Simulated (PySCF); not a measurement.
# Ways to converge the SCF of HAt

The same problem is solved with other solver options, one edit a run.

Program: PySCF 2.14.0. Level of theory: each script names its method and basis. These are calculated values, not measurements.

8 further runs of the same task are left out: 3 for a known fault of the program, 5 that didn't finish.

### 1 The system as given

HAt: 2 atoms, charge 0, spin multiplicity 1.

Bond lengths: H1–At2 1.745 Å.

### 2 The base run

The input, input.py:

```python
from pyscf import gto, dft
from pyscf.geomopt.geometric_solver import optimize

mol = gto.M(
    atom='H 0 0 0; At 0 0 1.745',
    basis='def2-svp',
    ecp={'At': 'def2-svp'},
    charge=0,
    spin=0,
    verbose=3,
)
mf = dft.RKS(mol, xc='hcth407')
mf.kernel()
g = mf.nuc_grad_method()
g.grid_response = True
mol_eq = optimize(g.as_scanner(), maxsteps=30)
print('optimised geometry (angstrom)')
print(mol_eq.tostring('raw'))
print('orbital energies (hartree):', mf.mo_energy[..., max(0, mol.nelec[1]-3):mol.nelec[0]+3].round(4))
```

On the command line:

```console
> OMP_NUM_THREADS=1 python input.py
```

The log of this run is left out.

It gives: at the starting geometry E(SCF) = -263.743912 Eh, optimised bond 1.715 Å in 4 steps; the optimisation lowers the energy by 0.007 eV.

### 3 Smearing width 0.001 hartree

Edit 1 changes smearing width: none → 0.001 hartree; step after the SCF: optimize → none.

The input, input.py:

```python
from pyscf import gto, dft, scf

mol = gto.M(
    atom='H 0 0 0; At 0 0 1.745',
    basis='def2-svp',
    ecp={'At': 'def2-svp'},
    charge=0,
    spin=0,
    verbose=3,
)
mf = dft.RKS(mol, xc='hcth407')
mf = scf.addons.smearing_(mf, sigma=0.001, method='fermi')
mf.kernel()
mf.dip_moment()
print('orbital energies (hartree):', mf.mo_energy[..., max(0, mol.nelec[1]-3):mol.nelec[0]+3].round(4))
```

On the command line:

```console
> OMP_NUM_THREADS=1 python input.py
```

Output:

```text
converged SCF energy = -263.743912462953
Dipole moment(X, Y, Z, Debye): -0.00000, -0.00000, -0.08829
orbital energies (hartree): [-0.3645 -0.2324 -0.2324 -0.0784  0.2132  0.2664]
```

Wall time 0.96 s (1 thread of Intel Xeon 6975P-C, shared host).

This run: E(SCF) = -263.743912 Eh (no change), μ = 0.09 D.

The bond length is a typed value, not an optimised one. The energy is that at the smeared occupations, without the entropy term.

### 4 DIIS space 20

Edit 2 changes DIIS space: default → 20.

input.py, as its differences from that of step 2:

```diff
@@ -12,2 +12,3 @@
 mf = dft.RKS(mol, xc='hcth407')
+mf.diis_space = 20
 mf.kernel()
```

On the command line:

```console
> OMP_NUM_THREADS=1 python input.py
```

Output:

```text
converged SCF energy = -263.743912462953
input.py

Current date and time:

#|     Arguments passed to driver run_optimizer():      |#
logIni                    <dir>
maxiter                   30
----------------------------------------------------------
Custom engine selected.
Bonds will be generated from interatomic distances less than 1.20 times sum of covalent radii
6 internal coordinates being used (instead of 6 Cartesians)
Internal coordinate system (atoms numbered from 1):
Distance 1-2
Translation-X 1-2
Translation-Y 1-2
Translation-Z 1-2
Rotation-A 1-2
Rotation-B 1-2
Rotation-C 1-2
> ===== Optimization Info: ====
> Job type: Energy minimization
> Maximum number of optimization cycles: 30
> Initial / maximum trust radius (Angstrom): 0.100 / 0.300
> Convergence Criteria:
> Will converge when all 5 criteria are reached:
>  |Delta-E| < 1.00e-06
>  RMS-Grad  < 3.00e-04
>  Max-Grad  < 4.50e-04
>  RMS-Disp  < 1.20e-03
>  Max-Disp  < 1.80e-03
> === End Optimization Info ===

Geometry optimization cycle 1
Cartesian coordinates (Angstrom)
 Atom        New coordinates             dX        dY        dZ
   H   0.000000   0.000000   0.000000    0.000000  0.000000  0.000000
  At   0.000000   0.000000   1.745000    0.000000  0.000000  0.000000

WARN: Mole.unit (angstrom) is changed to Bohr

converged SCF energy = -263.743912462951
--------------- RKS_Scanner gradients ---------------
         x                y                z
0 H    -0.0000000000     0.0000000000    -0.0088400689
1 At     0.0000000000    -0.0000000000     0.0088400689
----------------------------------------------
cycle 1: E = -263.743912463  dE = -263.744  norm(grad) = 0.0125017
Step    0 : Gradient = 8.840e-03/8.840e-03 (rms/max) Energy = -263.7439124630
Hessian Eigenvalues: 5.00000e-02 5.00000e-02 5.00000e-02 ... 5.00000e-02 5.00000e-02 9.45009e-02

Geometry optimization cycle 2
Cartesian coordinates (Angstrom)
 Atom        New coordinates             dX        dY        dZ
   H   0.000000  -0.000000   0.024751    0.000000 -0.000000  0.024751
  At  -0.000000   0.000000   1.720249   -0.000000  0.000000 -0.024751
converged SCF energy = -263.744046601572
--------------- RKS_Scanner gradients ---------------
         x                y                z
0 H    -0.0000000000    -0.0000000000     0.0065316622
1 At     0.0000000000     0.0000000000    -0.0065316622
----------------------------------------------
cycle 2: E = -263.744046602  dE = -0.000134139  norm(grad) = 0.00923717
Step    1 : Displace = 2.475e-02/2.475e-02 (rms/max) Trust = 1.000e-01 (=) Grad = 6.532e-03/6.532e-03 (rms/max) E (change) = -263.7440466016 (-1.341e-04) Quality = 0.324
Hessian Eigenvalues: 5.00000e-02 5.00000e-02 5.00000e-02 ... 5.00000e-02 5.00000e-02 1.64325e-01

Geometry optimization cycle 3
Cartesian coordinates (Angstrom)
 Atom        New coordinates             dX        dY        dZ
   H   0.000000   0.000000   0.014234    0.000000  0.000000 -0.010517
  At  -0.000000  -0.000000   1.730766   -0.000000 -0.000000  0.010517
converged SCF energy = -263.744166107082
--------------- RKS_Scanner gradients ---------------
         x                y                z
0 H     0.0000000000     0.0000000000    -0.0004117398
1 At    -0.0000000000    -0.0000000000     0.0004117398
----------------------------------------------
cycle 3: E = -263.744166107  dE = -0.000119506  norm(grad) = 0.000582288
Step    2 : Displace = 1.052e-02/1.052e-02 (rms/max) Trust = 1.000e-01 (=) Grad = 4.117e-04/4.117e-04 (rms/max) E (change) = -263.7441661071 (-1.195e-04) Quality = 0.921
Hessian Eigenvalues: 5.00000e-02 5.00000e-02 5.00000e-02 ... 5.00000e-02 5.00000e-02 1.74683e-01

Geometry optimization cycle 4
Cartesian coordinates (Angstrom)
 Atom        New coordinates             dX        dY        dZ
   H   0.000000  -0.000000   0.014858   -0.000000 -0.000000  0.000624
  At  -0.000000   0.000000   1.730142    0.000000  0.000000 -0.000624
converged SCF energy = -263.744166613849
--------------- RKS_Scanner gradients ---------------
         x                y                z
0 H    -0.0000000000    -0.0000000000    -0.0000174763
1 At     0.0000000000     0.0000000000     0.0000174763
----------------------------------------------
cycle 4: E = -263.744166614  dE = -5.06767e-07  norm(grad) = 2.47152e-05
Step    3 : Displace = 6.237e-04/6.237e-04 (rms/max) Trust = 1.414e-01 (+) Grad = 1.748e-05/1.748e-05 (rms/max) E (change) = -263.7441666138 (-5.068e-07) Quality = 1.044
Hessian Eigenvalues: 5.00000e-02 5.00000e-02 5.00000e-02 ... 5.00000e-02 5.00000e-02 1.74683e-01
Converged! =D

    #| If this code has benefited your research, please support us by citing: |#
    #| Wang, L.-P.; Song, C.C. (2016) "Geometry optimization made simple with |#
    #| translation and rotation coordinates", J. Chem, Phys. 144, 214108.     |#
    #|                                     |#
optimised geometry (angstrom)
H           0.00000000       -0.00000000        0.01485754
At         -0.00000000        0.00000000        1.73014246
orbital energies (hartree): [-0.3645 -0.2324 -0.2324 -0.0784  0.2132  0.2664]
```

It took 3.8 s on 1 thread of Intel Xeon 6975P-C, shared host.

Outcome: at the starting geometry E(SCF) = -263.743912 Eh (no change), optimised bond 1.715 Å in 4 steps; the optimisation lowers the energy by 0.007 eV.

Along the way:

| step | energy from step 1 (hartree) |
| --- | --- |
| 1 | 0.000000 |
| 2 | -0.000134 |
| 3 | -0.000254 |
| 4 | -0.000254 |

The bond:

| bond | before (Å) | after (Å) | change (Å) |
| --- | --- | --- | --- |
| H1–At2 | 1.745 | 1.715 | -0.030 |

### 5 Smearing width 0.01 hartree

Edit 3 changes smearing width: none → 0.01 hartree; step after the SCF: optimize → none.

The input, input.py:

```python
from pyscf import gto, dft, scf

mol = gto.M(
    atom='H 0 0 0; At 0 0 1.745',
    basis='def2-svp',
    ecp={'At': 'def2-svp'},
    charge=0,
    spin=0,
    verbose=3,
)
mf = dft.RKS(mol, xc='hcth407')
mf = scf.addons.smearing_(mf, sigma=0.01, method='fermi')
mf.kernel()
mf.dip_moment()
print('orbital energies (hartree):', mf.mo_energy[..., max(0, mol.nelec[1]-3):mol.nelec[0]+3].round(4))
```

On the command line:

```console
> OMP_NUM_THREADS=1 python input.py
```

Output:

```text
converged SCF energy = -263.743715474411
Dipole moment(X, Y, Z, Debye): -0.00000,  0.00000, -0.08666
orbital energies (hartree): [-0.3645 -0.2324 -0.2324 -0.0784  0.2132  0.2664]
```

It took 0.99 s on 1 thread of Intel Xeon 6975P-C, shared host.

Result: E(SCF) = -263.743715 Eh (+0.0054 eV from the base), μ = 0.09 D.

The bond length is a typed value, not an optimised one. The energy is that at the smeared occupations, without the entropy term.

### 6 Initial guess 1e

Edit 4 changes initial guess: minao → 1e.

input.py, as its differences from that of step 2:

```diff
@@ -12,2 +12,3 @@
 mf = dft.RKS(mol, xc='hcth407')
+mf.init_guess = '1e'
 mf.kernel()
```

On the command line:

```console
> OMP_NUM_THREADS=1 python input.py
```

Output:

```text
converged SCF energy = -263.743912462954
input.py

Current date and time:

#|     Arguments passed to driver run_optimizer():      |#
logIni                    <dir>
maxiter                   30
----------------------------------------------------------
Custom engine selected.
Bonds will be generated from interatomic distances less than 1.20 times sum of covalent radii
6 internal coordinates being used (instead of 6 Cartesians)
Internal coordinate system (atoms numbered from 1):
Distance 1-2
Translation-X 1-2
Translation-Y 1-2
Translation-Z 1-2
Rotation-A 1-2
Rotation-B 1-2
Rotation-C 1-2
> ===== Optimization Info: ====
> Job type: Energy minimization
> Maximum number of optimization cycles: 30
> Initial / maximum trust radius (Angstrom): 0.100 / 0.300
> Convergence Criteria:
> Will converge when all 5 criteria are reached:
>  |Delta-E| < 1.00e-06
>  RMS-Grad  < 3.00e-04
>  Max-Grad  < 4.50e-04
>  RMS-Disp  < 1.20e-03
>  Max-Disp  < 1.80e-03
> === End Optimization Info ===

Geometry optimization cycle 1
Cartesian coordinates (Angstrom)
 Atom        New coordinates             dX        dY        dZ
   H   0.000000   0.000000   0.000000    0.000000  0.000000  0.000000
  At   0.000000   0.000000   1.745000    0.000000  0.000000  0.000000

WARN: Mole.unit (angstrom) is changed to Bohr

converged SCF energy = -263.743912462954
--------------- RKS_Scanner gradients ---------------
         x                y                z
0 H    -0.0000000000    -0.0000000000    -0.0088397082
1 At     0.0000000000     0.0000000000     0.0088397082
----------------------------------------------
cycle 1: E = -263.743912463  dE = -263.744  norm(grad) = 0.0125012
Step    0 : Gradient = 8.840e-03/8.840e-03 (rms/max) Energy = -263.7439124630
Hessian Eigenvalues: 5.00000e-02 5.00000e-02 5.00000e-02 ... 5.00000e-02 5.00000e-02 9.45009e-02

Geometry optimization cycle 2
Cartesian coordinates (Angstrom)
 Atom        New coordinates             dX        dY        dZ
   H   0.000000   0.000000   0.024750    0.000000  0.000000  0.024750
  At  -0.000000  -0.000000   1.720250   -0.000000 -0.000000 -0.024750
converged SCF energy = -263.744046626504
--------------- RKS_Scanner gradients ---------------
         x                y                z
0 H     0.0000000000     0.0000000000     0.0065309644
1 At    -0.0000000000    -0.0000000000    -0.0065309644
----------------------------------------------
cycle 2: E = -263.744046627  dE = -0.000134164  norm(grad) = 0.00923618
Step    1 : Displace = 2.475e-02/2.475e-02 (rms/max) Trust = 1.000e-01 (=) Grad = 6.531e-03/6.531e-03 (rms/max) E (change) = -263.7440466265 (-1.342e-04) Quality = 0.325
Hessian Eigenvalues: 5.00000e-02 5.00000e-02 5.00000e-02 ... 5.00000e-02 5.00000e-02 1.64320e-01

Geometry optimization cycle 3
Cartesian coordinates (Angstrom)
 Atom        New coordinates             dX        dY        dZ
   H  -0.000000   0.000000   0.014234   -0.000000 -0.000000 -0.010516
  At   0.000000  -0.000000   1.730766    0.000000  0.000000  0.010516
converged SCF energy = -263.744166106799
--------------- RKS_Scanner gradients ---------------
         x                y                z
0 H    -0.0000000000    -0.0000000000    -0.0004118542
1 At     0.0000000000     0.0000000000     0.0004118542
----------------------------------------------
cycle 3: E = -263.744166107  dE = -0.00011948  norm(grad) = 0.00058245
Step    2 : Displace = 1.052e-02/1.052e-02 (rms/max) Trust = 1.000e-01 (=) Grad = 4.119e-04/4.119e-04 (rms/max) E (change) = -263.7441661068 (-1.195e-04) Quality = 0.921
Hessian Eigenvalues: 5.00000e-02 5.00000e-02 5.00000e-02 ... 5.00000e-02 5.00000e-02 1.74683e-01

Geometry optimization cycle 4
Cartesian coordinates (Angstrom)
 Atom        New coordinates             dX        dY        dZ
   H   0.000000   0.000000   0.014858    0.000000  0.000000  0.000624
  At  -0.000000  -0.000000   1.730142   -0.000000 -0.000000 -0.000624
converged SCF energy = -263.744166613849
--------------- RKS_Scanner gradients ---------------
         x                y                z
0 H    -0.0000000000    -0.0000000000    -0.0000174794
1 At     0.0000000000     0.0000000000     0.0000174794
----------------------------------------------
cycle 4: E = -263.744166614  dE = -5.07049e-07  norm(grad) = 2.47196e-05
Step    3 : Displace = 6.238e-04/6.238e-04 (rms/max) Trust = 1.414e-01 (+) Grad = 1.748e-05/1.748e-05 (rms/max) E (change) = -263.7441666138 (-5.070e-07) Quality = 1.044
Hessian Eigenvalues: 5.00000e-02 5.00000e-02 5.00000e-02 ... 5.00000e-02 5.00000e-02 1.74683e-01
Converged! =D

    #| If this code has benefited your research, please support us by citing: |#
    #| Wang, L.-P.; Song, C.C. (2016) "Geometry optimization made simple with |#
    #| translation and rotation coordinates", J. Chem, Phys. 144, 214108.     |#
    #|                                     |#
optimised geometry (angstrom)
H           0.00000000        0.00000000        0.01485754
At         -0.00000000       -0.00000000        1.73014246
orbital energies (hartree): [-0.3645 -0.2324 -0.2324 -0.0784  0.2132  0.2664]
```

Run time: 3.9 s. Hardware: 1 thread of Intel Xeon 6975P-C, shared host.

This run: at the starting geometry E(SCF) = -263.743912 Eh (no change), optimised bond 1.715 Å in 4 steps; the optimisation lowers the energy by 0.007 eV.

Relaxation path:

| step | energy from step 1 (hartree) |
| --- | --- |
| 1 | 0.000000 |
| 2 | -0.000134 |
| 3 | -0.000254 |
| 4 | -0.000254 |

The bond:

| bond | before (Å) | after (Å) | change (Å) |
| --- | --- | --- | --- |
| H1–At2 | 1.745 | 1.715 | -0.030 |

### 7 Side by side

| run | E(SCF) (hartree) | from base (eV) | SCF dipole (D) | after the SCF |
| --- | --- | --- | --- | --- |
| base | -263.743912 | 0 | n/a | bond 1.715 Å, -0.007 eV |
| smearing width 0.001 hartree | -263.743912 | 0.0000 | 0.09 | n/a |
| DIIS space 20 | -263.743912 | 0.0000 | n/a | bond 1.715 Å, -0.007 eV |
| smearing width 0.01 hartree | -263.743715 | +0.0054 | 0.09 | n/a |
| initial guess 1e | -263.743912 | 0.0000 | n/a | bond 1.715 Å, -0.007 eV |

SCF columns refer to the geometry typed in the script.

Wall time on 1 thread of Intel Xeon 6975P-C, shared host, start-up included: base 3.9 s; smearing width 0.001 hartree 0.96 s; DIIS space 20 3.8 s; smearing width 0.01 hartree 0.99 s; initial guess 1e 3.9 s.

**Reading.** No change of the SCF energy comes from smearing width 0.001 hartree or DIIS space 20 or initial guess 1e.
